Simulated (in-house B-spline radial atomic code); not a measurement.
**Fl⁸⁵⁺: symmetry-violating constants of one valence electron**

How strongly does Fl⁸⁵⁺ (core [Ar] 3d10) respond to a weak charge, an electron EDM and a larger nucleus? Each constant is a sum over states, at Dirac-Hartree-Fock, with RPA, and on Brueckner orbitals.

Program: an in-house B-spline radial atomic code, version 1. Level of theory: Dirac-Hartree-Fock, RPA and Brueckner orbitals, sums over states, B-spline basis. These are calculated values, not measurements, unless marked.

## Step 1: Starting point

```
element     : flerovium (Z = 114)
charge      : +85
closed core : [Ar] 3d10
nucleus     : mass number 290, rms radius 6.104 fm
note        : configuration taken from the isoelectronic series
```

## Step 2: The run

The run's settings:

```ini
basis_form = 2
Z = 114
core_configuration = [Ar] 3d10
rms_radius = 6.103572572549927
mass_number = 290
speed_of_light = 137.035999084
box_radius = 0.814
lmax = 6
intervals = 51
virtual_cutoff = 25992.0
```

On the command line:

```sh
$ python run_mb.py task.json out
```

Main fields of the result record, rounded:

```text
status: converged
levels_used [hartree]:
  4s1/2: [-317.9065, -317.9995]
  5s1/2: [-190.3825, -190.4162]
  6s1/2: [-124.4424, -124.4615]
  4p1/2: [-310.1329, -310.2389]
  5p1/2: [-186.5813, -186.6202]
  6p1/2: [-122.3476, -122.3699]
  4p3/2: [-269.6568, -269.7265]
  5p3/2: [-167.2305, -167.26]
  6p3/2: [-109.0963, -109.1166]
  4d3/2: [-258.7281, -258.8167]
  5d3/2: [-161.9198, -161.9557]
  6d3/2: [-106.4824, -106.5066]
  4d5/2: [-251.5802, -251.6567]
  5d5/2: [-158.3471, -158.3779]
  6d5/2: [-103.7712, -103.7925]
lowest_core_excitation [hartree]: 148.766
```

It took 9.9 s on 1 thread of Intel Xeon 6975P-C (Granite Rapids), shared host; peak memory 0.2 GiB.

States that the finite box pushes up (6d5/2) are left out of the tables; the next lower states can be squeezed a little too.

Valence levels (eV):

```
state       DHF  Brueckner   shift
4s1/2  -8650.68   -8653.21   -2.53
5s1/2  -5180.57   -5181.49  -0.917
6s1/2  -3386.25   -3386.77  -0.520
4p1/2  -8439.15   -8442.03   -2.88
5p1/2  -5077.14   -5078.19   -1.06
6p1/2  -3329.25   -3329.85  -0.606
4p3/2  -7337.74   -7339.63   -1.90
5p3/2  -4550.57   -4551.38  -0.802
6p3/2  -2968.66   -2969.21  -0.552
```

## Step 3: Weak-charge mixing

In the record:

```text
pnc:
  - ["5s1/2", "4s1/2", 0.15547, 0.15497, 0.15512]
  - ["4d3/2", "4s1/2", 1.2009, 1.1997, 1.2029]
  - ["5p1/2", "4p1/2", 0.17591, 0.17757, 0.17818]
  - ["4p3/2", "4p1/2", 1.2976, 1.2992, 1.3026]
  - ["6s1/2", "4s1/2", 0.088424, 0.087405, 0.087482]
```

Size of E1 per unit weak charge (10⁻¹¹ e bohr):

```
pair of states      DHF      RPA  Brueckner + RPA
 5s1/2 – 4s1/2   0.1555   0.1550           0.1551
 4d3/2 – 4s1/2    1.201    1.200            1.203
 5p1/2 – 4p1/2   0.1759   0.1776           0.1782
 4p3/2 – 4p1/2    1.298    1.299            1.303
 6s1/2 – 4s1/2  0.08842  0.08740          0.08748
```

## Step 4: T-violating constants

The record's fields for this part:

```text
edm:
  - ["4s1/2", 1632.7, 1634.1, 1638.6, -14.99, -15.008, -15.049]
  - ["5s1/2", 2663.8, 2702.7, 2708.1, -24.511, -24.874, -24.924]
  - ["4p1/2", -1677.2, -1679.2, -1683.7, 15.401, 15.424, 15.465]
  - ["5p1/2", -2719.8, -2760.2, -2765.6, 25.028, 25.404, 25.454]
```

Enhancement factor of the electron EDM:

```
state    DHF    RPA  Brueckner + RPA
4s1/2   1633   1634             1639
5s1/2   2664   2703             2708
4p1/2  -1677  -1679            -1684
5p1/2  -2720  -2760            -2766
```

## Step 5: Response to the nuclear radius

In the record:

```text
field_shift [state, GHz/fm^2 (three levels)]:
  - ["4s1/2", 146690.0, 144320.0, 144490.0]
  - ["5s1/2", 68412.0, 67204.0, 67251.0]
  - ["4p1/2", 38709.0, 32864.0, 32913.0]
  - ["5p1/2", 18373.0, 15669.0, 15684.0]
  - ["4p3/2", 0.34831, -3161.1, -3165.5]
  - ["5p3/2", 0.17708, -1532.4, -1533.8]
  - ["4d3/2", 0.0076467, -2771.6, -2775.3]
  - ["5d3/2", 0.0043187, -1345.8, -1346.7]
  - ["4d5/2", 1.1325e-06, -2320.0, -2322.3]
  - ["5d5/2", 7.4237e-07, -1131.4, -1131.9]
```

Field-shift constants (GHz/fm²):

```
state       DHF     RPA  Brueckner + RPA
4s1/2    146690  144320           144490
5s1/2     68412   67204            67251
4p1/2     38709   32864            32913
5p1/2     18373   15669            15684
4p3/2    0.3483   -3161            -3166
5p3/2    0.1771   -1532            -1534
4d3/2  0.007647   -2772            -2775
5d3/2  0.004319   -1346            -1347
```

## Step 6: What came out

```
                               quantity                  value
E1 (5s1/2 – 4s1/2) per unit weak charge  0.1551 × 10⁻¹¹ e bohr
                 EDM enhancement, 4s1/2                   1639
 atomic EDM per C_SP and nucleon, 4s1/2    -15.05 × 10⁻²⁰ e cm
                     field shift, 4s1/2         144490 GHz/fm²
```

**Reading.** The 5s1/2 – 4s1/2 amplitude changes by -0.32 % from DHF to RPA and by +0.097 % more on Brueckner orbitals. The EDM enhancement of 4s1/2 is 1639, so in that state the EDM exceeds the electron's own. These effects come from s and p1/2 electrons at the nucleus and grow steeply with Z. 4p3/2 has no density at the nucleus, so its DHF field shift is near zero; the RPA value, -3161 GHz/fm², comes from the core's response and has the opposite sign to that of the s states. Breit, QED, the neutron skin and higher orders are left out.
